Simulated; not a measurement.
# graphene monolayer: molecular dynamics

Aim: see how the atoms of the slab or sheet move when hot. The start is relaxed first. Runs: 190 steps of 1 fs under a Nosé-Hoover thermostat at 500 K; 250 steps of 1 fs at constant energy, with velocities drawn for 1000 K. The slab cell is 3×3, 1 layer thick.

Program: an electronic-structure code. Level of theory: DFT PBE, plane waves, PAW, scalar-relativistic, no spin polarisation. These are calculated values, not measurements.

## Step 1: Starting point

The cell holds 18 atoms (C18): a = 7.398 Å, b = 7.398 Å, c = 12.000 Å, α = 90.00°, β = 90.00°, γ = 120.00°.

Its coordinates follow in the input file.

## Step 2: Relaxing the start

input.yaml reads:

```yaml
crystal:
  lattice:
    - [7.398, 0.0, 0.0]
    - [-3.699, 6.406856, 0.0]
    - [0.0, 0.0, 12.0]
  atoms:
    - { symbol: C, position: [0.0, 0.0, 0.0833333] }
    - { symbol: C, position: [0.2222222, 0.1111111, 0.0833333] }
    - { symbol: C, position: [0.0, 0.3333333, 0.0833333] }
    - { symbol: C, position: [0.2222222, 0.4444444, 0.0833333] }
    - { symbol: C, position: [0.0, 0.6666667, 0.0833333] }
    - { symbol: C, position: [0.2222222, 0.7777778, 0.0833333] }
    - { symbol: C, position: [0.3333333, 0.0, 0.0833333] }
    - { symbol: C, position: [0.5555556, 0.1111111, 0.0833333] }
    - { symbol: C, position: [0.3333333, 0.3333333, 0.0833333] }
    - { symbol: C, position: [0.5555556, 0.4444444, 0.0833333] }
    - { symbol: C, position: [0.3333333, 0.6666667, 0.0833333] }
    - { symbol: C, position: [0.5555556, 0.7777778, 0.0833333] }
    - { symbol: C, position: [0.6666667, 0.0, 0.0833333] }
    - { symbol: C, position: [0.8888889, 0.1111111, 0.0833333] }
    - { symbol: C, position: [0.6666667, 0.3333333, 0.0833333] }
    - { symbol: C, position: [0.8888889, 0.4444444, 0.0833333] }
    - { symbol: C, position: [0.6666667, 0.6666667, 0.0833333] }
    - { symbol: C, position: [0.8888889, 0.7777778, 0.0833333] }
basis:
  ecutwfc: 420.0
kpoints:
  mp_grid: { grid: [2, 2, 1] }
hamiltonian:
  xc: pbe
  pseudopotentials: { kind: paw, paw: { folder: soft_1 } }
scf:
  occupations: { method: fermi_dirac, width: 0.05 }
  lower_state_search: "off"
relax:
  f_tol: 0.08
  max_steps: 25
  adjacent_minimum: "off"
output:
  write_density: true
  write_potential: true
  elf: true
  volumetric_format: npy
```

Command:

```bash
$ dft run input.yaml --threads 1 --pin off --max-ram 3072MiB --backend cpu --events-out ev --progress --plain --runs-dir out
```

Log, shortened:

```text
Warning: RAYON_NUM_THREADS=1 ignored (pool sized by the plan → 1); use --threads N
[...]
Pseudopotentials: kind: paw
Pseudopotential: C, paw, valence charge 4, recommended cutoff 420 eV (normal), <dir>
Functional definition: PBE
[...]
Crystal: 18 atoms, lattice volume = 568.775 Å³
Basis set: ecut = 420 eV, 11177 PW (Γ), exchange–correlation on 100×100×162 points (8 copies of the dense FFT grid, shifted against one another)
Bands: 54, of which v1, the nominal top of the filled ones, is band 36 counted from 1 (35 counted from 0)
Symmetry: 216 space group operations
Space group: P6/mmm (ITA 191), of the structure as read, at distance tolerance 8.3e-5 Å
k-points: 2 of 4
[...]
SCF iter   1: F=—  HF=-4526.984546 eV  |F-HF|=—  |Δ(HF+E_count)|=         —  Δρ=6.78e-2  dr2=2.39e1  ethr=3.10e-3  ⟨swp⟩=14.5  Hψ=794  notcnv=0  defer=9
[...]
WARN: The output density's exchange-correlation potential varies sharply where the density is thin. Do not read a vacuum level from v_tot or v_xc, or from such a field of the output density. On a cell that repeats whose density bears no net charge and no dipole along the vacuum's axis use [...]
    - { symbol: C, position: [0.5555555555555556, 0.11111111111111109, 0.08333333333333333] }
    - { symbol: C, position: [0.33333333333333337, 0.3333333333333333, 0.08333333333333333] }
    - { symbol: C, position: [0.5555555555555556, 0.4444444444444444, 0.08333333333333333] }
    - { symbol: C, position: [0.3333333333333333, 0.6666666666666666, 0.08333333333333333] }
    - { symbol: C, position: [0.5555555555555555, 0.7777777777777778, 0.08333333333333333] }
    - { symbol: C, position: [0.6666666666666667, -1.0922332690527818e-17, 0.08333333333333333] }
    - { symbol: C, position: [0.888888888888889, 0.11111111111111109, 0.08333333333333333] }
    - { symbol: C, position: [0.6666666666666666, 0.3333333333333333, 0.08333333333333333] }
    - { symbol: C, position: [0.888888888888889, 0.4444444444444444, 0.08333333333333333] }
    - { symbol: C, position: [0.6666666666666667, 0.6666666666666666, 0.08333333333333333] }
    - { symbol: C, position: [0.8888888888888888, 0.7777777777777778, 0.08333333333333333] }
```

Run time: 6.7 s. Hardware: 1 thread of Arm Neoverse V1, shared host; peak memory 0.58 GiB.

Symmetry fixes every atom, so the forces vanish and nothing can move.

## Step 3: Run 1

190 steps of 1 fs under a Nosé-Hoover thermostat at 500 K, from the relaxed start.

input.yaml reads:

```yaml
crystal:
  lattice:
    - [7.398, 0.0, 0.0]
    - [-3.699, 6.406856, 0.0]
    - [0.0, 0.0, 12.0]
  atoms:
    - { symbol: C, position: [0.0, 0.0, 0.08333333] }
    - { symbol: C, position: [0.22222222, 0.11111111, 0.08333333] }
    - { symbol: C, position: [0.0, 0.33333333, 0.08333333] }
    - { symbol: C, position: [0.22222222, 0.44444444, 0.08333333] }
    - { symbol: C, position: [0.0, 0.66666666, 0.08333333] }
    - { symbol: C, position: [0.22222222, 0.77777777, 0.08333333] }
    - { symbol: C, position: [0.33333333, 0.0, 0.08333333] }
    - { symbol: C, position: [0.55555556, 0.11111111, 0.08333333] }
    - { symbol: C, position: [0.33333333, 0.33333333, 0.08333333] }
    - { symbol: C, position: [0.55555556, 0.44444444, 0.08333333] }
    - { symbol: C, position: [0.33333333, 0.66666666, 0.08333333] }
    - { symbol: C, position: [0.55555555, 0.77777777, 0.08333333] }
    - { symbol: C, position: [0.66666667, 0.0, 0.08333333] }
    - { symbol: C, position: [0.88888889, 0.11111111, 0.08333333] }
    - { symbol: C, position: [0.66666667, 0.33333333, 0.08333333] }
    - { symbol: C, position: [0.88888889, 0.44444444, 0.08333333] }
    - { symbol: C, position: [0.66666667, 0.66666666, 0.08333333] }
    - { symbol: C, position: [0.88888889, 0.77777777, 0.08333333] }
basis:
  ecutwfc: 420.0
kpoints:
  mp_grid: { grid: [2, 2, 1] }
hamiltonian:
  xc: pbe
  pseudopotentials: { kind: paw, paw: { folder: soft_1 } }
scf:
  occupations: { method: fermi_dirac, width: 0.05 }
  lower_state_search: "off"
md:
  timestep: 1
  n_steps: 190
  ensemble: nvt_nose_hoover
  temperature: 500.0
  initial_velocities: maxwell_boltzmann
  seed: 591605
  nose_hoover: { tau: 50.0, chain_length: 1 }
```

Command:

```bash
$ dft run input.yaml --threads 1 --pin off --max-ram 3072MiB --backend cpu --events-out ev --progress --plain --runs-dir out
```

Log, shortened:

```text
Warning: md: disabling space-group detection — thermal motion breaks the input geometry's symmetry, so no spatial operation reduces the k-mesh or symmetrises the density; time reversal is kept, so that k and −k are solved as one point where they differ and the mesh holds both, and exact [...]
Warning: RAYON_NUM_THREADS=1 ignored (pool sized by the plan → 1); use --threads N
[...]
Pseudopotentials: kind: paw
Pseudopotential: C, paw, valence charge 4, recommended cutoff 420 eV (normal), <dir>
Functional definition: PBE
[...]
Crystal: 18 atoms, lattice volume = 568.775 Å³
[...]
md step     9: t =     9.00 fs  T =   211.5 K  F+E_penalty+E_count = -4515.88171771 eV  E_kin = 0.464707 eV  conserved = -4515.42061124 eV  (4 SCF iters)
[...]
md step    12: t =    12.00 fs  T =   354.8 K  F+E_penalty+E_count = -4516.19010545 eV  E_kin = 0.779632 eV  conserved = -4515.42212827 eV  (5 SCF iters)
md step    13: t =    13.00 fs  T =   359.6 K  F+E_penalty+E_count = -4516.19709991 eV  E_kin = 0.790135 eV  conserved = -4515.42224113 eV  (7 SCF iters)
md step    14: t =    14.00 fs  T =   343.7 K  F+E_penalty+E_count = -4516.15891798 eV  E_kin = 0.755342 eV  conserved = -4515.42259382 eV  (7 SCF iters)
```

## Step 4: The output, continued: dynamics from the start

Output, continued, shortened:

```text
md step    15: t =    15.00 fs  T =   308.2 K  F+E_penalty+E_count = -4516.07615840 eV  E_kin = 0.677176 eV  conserved = -4515.42164791 eV  (5 SCF iters)
[...]
md step    30: t =    30.00 fs  T =   208.9 K  F+E_penalty+E_count = -4515.78409305 eV  E_kin = 0.458985 eV  conserved = -4515.41738084 eV  (8 SCF iters)
[...]
  atom   4  C     -0.05754911     0.32859907    -1.76499220
  atom   5  C     -4.08240269    -2.68971371    -0.89096472
  atom   6  C      4.12361343    -0.32254674     0.25609109
  atom   7  C     -4.32116140     1.21211520    -1.48324766
  atom   8  C      0.74331181    -1.07837744     0.34871097
[...]
--- MD trajectory: 190 steps, t = 0.0 → 190.0 fs ---
  final state: T = 694.5 K   F+E_penalty+E_count = -4514.77192413 eV   E_kin = 1.526059 eV
  conserved energy: peak-to-peak 2.994e-2 eV (1.663e-3 eV/atom) over 190.0 fs
```

It took 19 min on 1 thread of Arm Neoverse V1, shared host; peak memory 0.66 GiB.

## Step 5: The trajectory

The trajectory, every 8 steps (energies from step 0); msd is the mean square displacement from the start, the centre of mass held:

```
time (fs)  T (K)  potential energy change (meV/atom)  conserved energy change (meV/atom)  msd C (Å²)
      0.0    500                                 0.0                                0.00       0.000
      8.0    143                                44.1                                0.37       0.002
     16.0    260                                31.0                                0.23       0.003
     24.0    312                                26.2                                0.10       0.004
     32.0    223                                39.9                                0.41       0.004
     40.0    258                                39.8                                0.27       0.005
     48.0    388                                27.6                                0.14       0.003
     56.0    244                                52.2                                0.52       0.003
     64.0    538                                23.4                                0.17       0.001
     72.0    412                                48.6                                0.38       0.003
     80.0    382                                60.7                                0.57       0.006
     88.0    558                                51.3                                0.58       0.007
     96.0    560                                60.3                                0.47       0.009
    104.0    420                                91.9                                0.99       0.009
    112.0    717                                67.4                                0.95       0.007
    120.0    764                                76.0                                0.83       0.004
    128.0    648                               103.6                                1.40       0.004
    136.0   1079                                63.2                                0.90       0.004
    144.0    622                               125.2                                1.19       0.011
    152.0    928                                92.7                                1.22       0.012
    160.0    719                               118.8                                1.21       0.015
    168.0    878                                97.0                                0.97       0.014
    176.0    629                               123.0                                1.58       0.011
    184.0    913                                77.8                                0.82       0.006
    190.0    694                                97.3                                1.00       0.005
```

time (fs), T (K) and a bar:
```
      0.0        500 ############
      8.0        143 
     17.0        212 ##
     25.0        308 #####
     33.0        264 ####
     41.0        210 ##
     50.0        416 #########
     58.0        243 ###
     66.0        518 ############
     74.0        379 ########
     83.0        511 ############
     91.0        355 #######
     99.0        713 ###################
    107.0        449 ##########
    116.0        683 ##################
    124.0        774 #####################
    132.0       1016 #############################
    140.0        611 ###############
    149.0       1018 #############################
    157.0        815 ######################
    165.0        741 ####################
    173.0        745 ####################
    182.0       1056 ##############################
    190.0        694 ##################
```

Maxima of the velocity power spectrum (cm⁻¹, relative height; resolution about 350 cm⁻¹): 1010 (44), 1400 (100).

## Step 6: Frames from the trajectory

Positions (Å) and forces (eV/Å):

```xyz
18
Lattice="7.398 0.000 0.000 -3.699 6.407 0.000 0.000 0.000 12.000" Properties=species:S:1:pos:R:3:forces:R:3 pbc="T T T" time_fs=32.0 T=223 dE=0.7188
C    -0.010    0.019    0.888    0.762   -1.187    0.888
C     1.254    0.693    0.989   -2.306    1.639   -0.710
C    -1.286    2.131    0.930    4.888   -0.381   -0.191
C     0.034    2.870    0.932   -2.500   -1.505    0.678
C    -2.461    4.274    1.060   -0.168    0.059   -0.088
C    -1.217    4.983    1.043   -0.904    0.131   -0.044
C     2.429    0.010    1.008    2.771   -1.021    0.487
C     3.700    0.717    1.036   -0.370   -0.600   -0.404
C     1.210    2.133    0.983    1.859   -0.158    0.188
C     2.487    2.828    1.078   -1.900    1.383   -0.260
C    -0.007    4.265    1.056    0.938    0.747   -0.994
C     1.260    4.968    0.969   -2.248    1.097    0.811
C     4.923   -0.007    0.960    0.473    0.332   -0.118
C     6.182    0.711    0.880   -1.711    0.079    0.311
C     3.674    2.134    1.057    2.297   -0.089    0.103
C     4.989    2.833    1.037   -4.666    1.545    0.120
C     2.438    4.288    1.063    2.339   -1.626   -0.423
C     3.693    4.998    1.031    0.446   -0.445   -0.357
18
Lattice="7.398 0.000 0.000 -3.699 6.407 0.000 0.000 0.000 12.000" Properties=species:S:1:pos:R:3:forces:R:3 pbc="T T T" time_fs=63.0 T=511 dE=0.4603
C     0.016    0.024    1.013   -0.427   -0.710   -0.238
C     1.243    0.715    0.995   -0.283   -0.498    0.197
C    -1.193    2.115    1.004   -2.882    0.343   -0.103
C    -0.032    2.841    1.016    2.991    1.109   -0.390
C    -2.465    4.276    1.002    0.106   -0.378   -0.155
C    -1.204    4.983    0.992   -2.094    0.402    0.055
C     2.449   -0.009    1.009    1.505    0.299   -0.231
C     3.696    0.713    0.994   -0.172   -0.336    0.181
C     1.235    2.107    0.995   -1.020    1.716    0.169
C     2.429    2.848    1.000    1.653   -0.243   -0.037
C     0.010    4.302    0.978   -0.175   -2.352    0.484
C     1.237    4.984    1.019   -0.999    0.583   -0.430
C     4.931   -0.006    0.998    0.565    0.650    0.042
C     6.180    0.709    0.992   -0.663   -0.118    0.196
C     3.710    2.129    1.009   -0.990    0.319   -0.252
C     4.937    2.822    0.991    0.238    1.285    0.207
C     2.416    4.262    0.994    2.950    0.597    0.205
C     3.695    5.032    0.999   -0.302   -2.666    0.099
18
Lattice="7.398 0.000 0.000 -3.699 6.407 0.000 0.000 0.000 12.000" Properties=species:S:1:pos:R:3:forces:R:3 pbc="T T T" time_fs=95.0 T=451 dE=1.3022
C     0.019    0.055    1.148   -2.696   -3.262   -0.862
C     1.187    0.728    1.021    2.996   -0.467    0.427
C    -1.177    2.072    1.091   -2.873    4.090   -0.275
C    -0.003    2.865    1.088    0.500   -1.519   -0.864
C    -2.445    4.277    0.919   -0.921    0.696    0.063
C    -1.227    5.016    0.945    0.399   -2.602   -0.013
C     2.482   -0.014    0.981   -2.257    1.262   -0.418
C     3.663    0.685    0.947    2.909    1.729    0.624
C     1.211    2.116    1.021    0.807    1.575   -0.038
C     2.423    2.835    0.898    2.511   -0.200    0.228
C     0.063    4.267    0.935   -4.440    0.231    0.977
C     1.189    4.998    1.037    4.446   -0.756   -0.821
C     4.952   -0.012    1.067   -2.641    0.215   -0.183
C     6.131    0.703    1.177    2.150   -0.183   -0.368
C     3.736    2.129    0.919   -2.337   -0.376   -0.205
C     4.941    2.848    0.937    1.070   -0.514    0.401
C     2.493    4.251    0.914   -2.427    1.303    0.855
C     3.654    5.029    0.953    2.804   -1.223    0.472
18
Lattice="7.398 0.000 0.000 -3.699 6.407 0.000 0.000 0.000 12.000" Properties=species:S:1:pos:R:3:forces:R:3 pbc="T T T" time_fs=127.0 T=658 dE=1.8171
C    -0.006    0.049    0.974    2.729   -2.711    0.594
C     1.262    0.728    1.025   -0.836   -0.920   -0.680
C    -1.223    2.096    1.031    1.492    0.769   -0.473
C     0.038    2.829    0.973   -4.710    2.291    0.906
C    -2.483    4.310    0.970    0.510   -2.282    0.706
C    -1.206    4.948    0.990   -2.235    2.721    0.005
C     2.486    0.006    0.976   -0.312   -0.779    0.610
C     3.744    0.693    1.023   -3.572    1.098   -0.548
C     1.153    2.142    1.006    5.533   -1.869   -0.184
C     2.436    2.782    0.978   -0.966    3.915    0.271
C    -0.031    4.276    1.047    3.312   -0.809   -1.188
C     1.265    5.039    0.966   -3.412   -2.560    0.970
C     4.907    0.015    1.010    3.932   -0.077   -0.209
C     6.220    0.675    0.998   -4.149    2.451    0.151
C     3.613    2.100    0.964    5.044    0.963    0.740
C     5.019    2.820    1.020   -5.570    1.616   -0.508
C     2.420    4.307    1.020    2.495   -1.941   -0.446
C     3.677    5.032    1.030    0.716   -1.874   -0.717
18
Lattice="7.398 0.000 0.000 -3.699 6.407 0.000 0.000 0.000 12.000" Properties=species:S:1:pos:R:3:forces:R:3 pbc="T T T" time_fs=158.0 T=776 dE=2.0142
C    -0.068    0.015    0.827    3.890   -0.379    0.890
C     1.252    0.754    0.960   -2.777   -2.260   -0.684
C    -1.131    2.095    0.853   -6.584    1.034    0.740
C    -0.005    2.854    0.886    1.444   -0.165    0.757
C    -2.490    4.312    1.120    3.416   -0.975   -0.239
C    -1.176    5.003    1.109   -3.155   -1.190   -0.541
C     2.443    0.024    1.019    1.056   -1.124    0.566
C     3.696    0.669    1.045   -0.394    2.867   -0.094
C     1.199    2.131    0.988    1.542    0.708    0.000
C     2.394    2.811    1.164    3.791    1.011   -0.628
C     0.026    4.239    1.064   -0.551    2.311   -0.897
C     1.253    5.007    0.953   -0.134   -1.572    0.912
C     4.922    0.037    0.921   -1.124   -3.708   -0.004
C     6.110    0.648    0.794    2.554    4.352    0.149
C     3.733    2.076    1.135   -2.031    1.797   -0.157
C     4.952    2.850    1.075    0.856   -0.573   -0.472
C     2.449    4.258    1.066    0.985    1.206   -0.344
C     3.730    5.064    1.021   -2.784   -3.339    0.046
18
Lattice="7.398 0.000 0.000 -3.699 6.407 0.000 0.000 0.000 12.000" Properties=species:S:1:pos:R:3:forces:R:3 pbc="T T T" time_fs=190.0 T=694 dE=1.7507
C     0.068    0.016    0.992   -4.316   -0.498   -0.567
C     1.216    0.732    0.962    3.833   -1.203    1.037
C    -1.185    2.073    0.948   -2.019    3.431    0.801
C     0.000    2.839    1.053   -0.058    0.329   -1.765
C    -2.433    4.302    1.054   -4.082   -2.690   -0.891
C    -1.276    4.994    0.987    4.124   -0.323    0.256
C     2.544   -0.023    1.089   -4.321    1.212   -1.483
C     3.706    0.708    1.006    0.743   -1.078    0.349
C     1.214    2.128    0.965   -0.056    0.352    0.581
C     2.384    2.850    1.000    4.101    0.149    0.386
C     0.043    4.259    0.922   -3.428    0.321    1.692
C     1.180    5.037    1.052    2.497   -2.182   -1.292
C     4.945    0.010    0.957    0.014    0.547    0.468
C     6.167    0.710    0.944    1.362   -1.467    0.095
C     3.696    2.068    1.062   -0.316    4.789   -0.896
C     4.950    2.816    1.011   -0.786    0.764    0.156
C     2.452    4.296    1.015   -1.809   -0.555    0.153
C     3.620    5.031    0.980    4.519   -1.899    0.920
```

On run 1: Against a set 500 K the second half averages 758 K with a spread of 167 K (in equilibrium 18 atoms would scatter by about 99 K, over a far longer run). The conserved energy strays from its start by at most 1.58 meV/atom, 2.3 % of the mean kinetic energy, fair for a step of 1 fs. No atom gets farther than 0.26 Å from its start, with the drift of the whole removed, against a typical distance of 1.4 Å between sites at the start.

[end of part 1 of 2]
